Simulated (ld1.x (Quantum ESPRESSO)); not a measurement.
# Scandium: generating and testing an ultrasoft potential

Aim: build the potential from the settings below, then test how well it stands in for the atom: other configurations, scattering, ghost states and the plane-wave cutoff that it needs.

The numbers are computed with ld1.x (Quantum ESPRESSO) 7.5 (PBE, scalar-relativistic, spin-unpolarised reference atom).

**1. Settings**

Typed settings, in words:

| Property | Result |
| --- | --- |
| element | scandium (Sc, Z = 21) |
| type | ultrasoft |
| frozen core | [Ne] 3s2 |
| valence charge | 9 |
| reference configuration | 3p6 3d1 4s2 4p0 |
| partial waves | 4s (bound): rcut 2.45, rcutus 3.15 bohr; 4s channel at 0.1 Ry: rcut 2.45, rcutus 3.15 bohr; 3p (bound): rcut 1.80, rcutus 2.15 bohr; 4p (bound, empty): rcut 1.80, rcutus 2.15 bohr; 3d (bound): rcut 1.45, rcutus 1.60 bohr; 3d channel at 0.1 Ry: rcut 1.45, rcutus 1.60 bohr |
| local potential | all-electron potential smoothed inside 2.55 bohr (lloc = -2) |
| core correction | not asked for |
| augmentation charge | built from norm-conserving waves at rcut, not smoothed further |

The outer shells as boxes (Hund's rule for the drawing; the calculation is spin-unpolarised):

```
[Ne] core
3s [↑↓]
3p [↑↓][↑↓][↑↓]
3d [↑ ][  ][  ][  ][  ]
4s [↑↓]
4p [  ][  ][  ]
```

An earlier all-electron run gives the scale for the radii.

All-electron outer shells of the reference configuration (PBE, scalar-relativistic, ld1.x):

```json
{"shell": "2p", "level (eV)": "-388.26", "outermost node (bohr)": "–", "outermost maximum (bohr)": "0.23"}
{"shell": "3s", "level (eV)": "-55.04", "outermost node (bohr)": "0.42", "outermost maximum (bohr)": "0.92"}
{"shell": "3p", "level (eV)": "-33.63", "outermost node (bohr)": "0.39", "outermost maximum (bohr)": "0.97"}
{"shell": "4s", "level (eV)": "-4.18", "outermost node (bohr)": "1.33", "outermost maximum (bohr)": "3.14"}
{"shell": "3d", "level (eV)": "-3.23", "outermost node (bohr)": "–", "outermost maximum (bohr)": "1.10"}
{"shell": "4p", "level (eV)": "-1.47", "outermost node (bohr)": "1.49", "outermost maximum (bohr)": "4.03"}
```

**2. Generating the potential**

Sc.in reads:

```
 &input
   title='Sc', zed=21., rel=1, dft='PBE', iswitch=3,
   config='[Ar] 3d1 4s2 4p0',
   nld=3, rlderiv=3.40, eminld=-4.0, emaxld=5.0, deld=0.02
 /
 &inputp
   pseudotype=3, tm=.true., lloc=-2, rcloc=2.55,
   nlcc=.false.,
   file_pseudopw='Sc.UPF', file_wfcaegen='ae.wfc', file_wfcncgen='nc.wfc', file_beta='beta', file_chi='chi', file_wfcusgen='us.wfc'
 /
6
4S  1  0   2.00   0.00  2.45  3.15  0.0
4S  1  0   0.00   0.10  2.45  3.15  0.0
3P  2  1   6.00   0.00  1.80  2.15  0.0
4P  3  1   0.00   0.00  1.80  2.15  0.0
3D  3  2   1.00   0.00  1.45  1.60  0.0
3D  3  2   0.00   0.10  1.45  1.60  0.0
 &test
   configts(1)='3p6 3d1 4s2 4p0'
 /
```

Started as:

```bash
$ ld1.x < Sc.in > Sc.out
```

Output in Sc.out (without the banner and most projector matrices):

```text
     Program LD1 v.7.5
     --------------------------- All-electron run ----------------------------

     Sc
     scalar relativistic calculation

     atomic number is 21.00
     dft =PBE   lsd =0 sic =0 latt =0  beta=0.20 tr2=1.0E-14
     Exchange-correlation= PBE
                           (   1   4   3   4   0   0   0)
     mesh =1173 r(mesh) = 100.03074 a.u. xmin = -7.00 dx = 0.01250
     1 Ry =  13.60569312 eV, c = 137.03599908

     n l     nl                  e(Ry)          e(Ha)          e(eV)
     1 0     1S 1( 2.00)      -323.1935      -161.5967     -4397.2714
     2 0     2S 1( 2.00)       -34.8626       -17.4313      -474.3293
     2 1     2P 1( 6.00)       -28.5366       -14.2683      -388.2602
     3 0     3S 1( 2.00)        -4.0453        -2.0226       -55.0389
     3 1     3P 1( 6.00)        -2.4714        -1.2357       -33.6245
     3 2     3D 1( 1.00)        -0.2376        -0.1188        -3.2333
     4 0     4S 1( 2.00)        -0.3074        -0.1537        -4.1829
     4 1     4P 1( 0.00)        -0.1078        -0.0539        -1.4672

     final scf error:  6.8E-15 reached in  24 iterations

     Etot =   -1528.114898 Ry,    -764.057449 Ha,  -20791.062353 eV

     Ekin =    1539.719939 Ry,     769.859969 Ha,   20948.956985 eV
     Encl =   -3630.004249 Ry,   -1815.002125 Ha,  -49388.723849 eV
     Eh   =     639.917212 Ry,     319.958606 Ha,    8706.517205 eV
     Exc  =     -77.747799 Ry,     -38.873899 Ha,   -1057.812693 eV

     normalization and overlap integrals

     s(1S/1S) =  1.000000  <r> =   0.0730  <r2> =    0.0072  r(max) =   0.0476
     s(2S/2S) =  1.000000  <r> =   0.3435  <r2> =    0.1396  r(max) =   0.2845
     s(2P/2P) =  1.000000  <r> =   0.3077  <r2> =    0.1170  r(max) =   0.2329
     s(3S/3S) =  1.000000  <r> =   1.0748  <r2> =    1.3329  r(max) =   0.9213
     s(3P/3P) =  1.000000  <r> =   1.1685  <r2> =    1.6103  r(max) =   0.9685
     s(3D/3D) =  1.000000  <r> =   1.8688  <r2> =    4.8199  r(max) =   1.0974
     s(4S/4S) =  1.000000  <r> =   3.7207  <r2> =   15.9307  r(max) =   3.1361
     s(4P/4P) =  1.000000  <r> =   5.0669  <r2> =   30.1083  r(max) =   4.0268

     ------------------------ End of All-electron run ------------------------

     --------------------- Generating US pseudopotential ---------------------

      Generating local potential from pseudized AE potential:
      Matching radius rcloc =   2.5500
      Enforcing V''(0)=0 (lloc=-2)

      Local pseudo, rcloc= 2.536 Estimated cut-off energy=     5.42 Ry

      Wfc   4S  rcut= 2.473  Using Troullier-Martins method
      Wfc-us  4S rcutus= 3.176  Estimated cut-off energy=     4.43 Ry

      Wfc   4S  rcut= 2.473  Using Troullier-Martins method
      Wfc-us  4S rcutus= 3.176  Estimated cut-off energy=     5.15 Ry

      Wfc   3P  rcut= 1.787  Using Troullier-Martins method
      Wfc-us  3P rcutus= 2.129  Estimated cut-off energy=    18.88 Ry

      Wfc   4P  rcut= 1.787  Using Troullier-Martins method
      Wfc-us  4P rcutus= 2.129  Estimated cut-off energy=    35.80 Ry

      Wfc   3D  rcut= 1.463  Using Troullier-Martins method
      Wfc-us  3D rcutus= 1.617  Estimated cut-off energy=    43.33 Ry

      Wfc   3D  rcut= 1.463  Using Troullier-Martins method
      Wfc-us  3D rcutus= 1.617  Estimated cut-off energy=    44.66 Ry

     ------------------- End of pseudopotential generation -------------------

     [... the all-electron block is printed once more ...]


     Computing logarithmic derivative in   3.40160
     Message from routine run_pseudo:
     Warning: convergence not achieved
     Computing logarithmic derivative in   3.40160
     Computing the partial wave expansion
     R is outside the sphere for l=    0 j= 0.00
     R is outside the sphere for l=    0 j= 0.00
     R is outside the sphere for l=    1 j= 0.00
     R is outside the sphere for l=    1 j= 0.00
     R is outside the sphere for l=    2 j= 0.00
     R is outside the sphere for l=    2 j= 0.00

     ---------------------- Testing the pseudopotential ----------------------

     Sc
     scalar relativistic calculation

     atomic number is 21.00   valence charge is  9.00
     dft =PBE   lsd =0 sic =0 latt =0  beta=0.20 tr2=1.0E-14
     mesh =1173 r(mesh) = 100.03074 xmin = -7.00 dx = 0.01250

     n l     nl             e AE (Ry)        e PS (Ry)    De AE-PS (Ry)
     2 1     3P   1( 6.00)       -2.47136       -2.47136       -0.00000
     3 2     3D   1( 1.00)       -0.23765       -0.23765        0.00000
     1 0     4S   1( 2.00)       -0.30744       -0.30744        0.00000
     3 1     4P   1( 0.00)       -0.10784       -0.07355       -0.03429  !

     eps = 9.9E-12  iter =201

     Etot =   -1528.114898 Ry,    -764.057449 Ha,  -20791.062353 eV
     Etotps =   -58.227361 Ry,     -29.113680 Ha,    -792.223601 eV

     Ekin =      14.451992 Ry,       7.225996 Ha,     196.629367 eV
     Encl =     -95.670444 Ry,     -47.835222 Ha,   -1301.662696 eV
     Ehrt =      45.046879 Ry,      22.523440 Ha,     612.894018 eV
     Ecxc =      -8.467817 Ry,      -4.233908 Ha,    -115.210519 eV
     Epseu=     -13.587972 Ry,      -6.793986 Ha,    -184.873771 eV

     ---------------------- End of pseudopotential test ----------------------
```

It took 3.2 s on 1 thread of Neoverse-V1, shared host. (Generation and the later configuration tests together.)

All-electron and pseudo partial waves u(r) = r·R(r), from the program's wave files:

```csv
r (bohr),4p AE,4p PS
0.158,0.1024,-0.0390
0.315,0.0494,-0.1419
0.473,-0.0639,-0.2747
0.630,-0.1469,-0.3921
0.788,-0.1820,-0.4577
0.945,-0.1753,-0.4520
1.102,-0.1404,-0.3798
1.260,-0.0887,-0.2629
1.418,-0.0292,-0.1323
1.575,0.0320,-0.0147
1.732,0.0917,0.0777
1.890,0.1484,0.1466
2.047,0.2003,0.2003
2.205,0.2476,0.2476
2.362,0.2897,0.2897
2.520,0.3272,0.3272
2.678,0.3601,0.3601
2.835,0.3882,0.3882
2.992,0.4120,0.4120
3.150,0.4318,0.4318
3.308,0.4477,0.4477
3.465,0.4598,0.4598
3.622,0.4684,0.4684
3.780,0.4740,0.4740
3.938,0.4768,0.4768
4.095,0.4770,0.4770
```

(Part 1 of 2 ends here.)
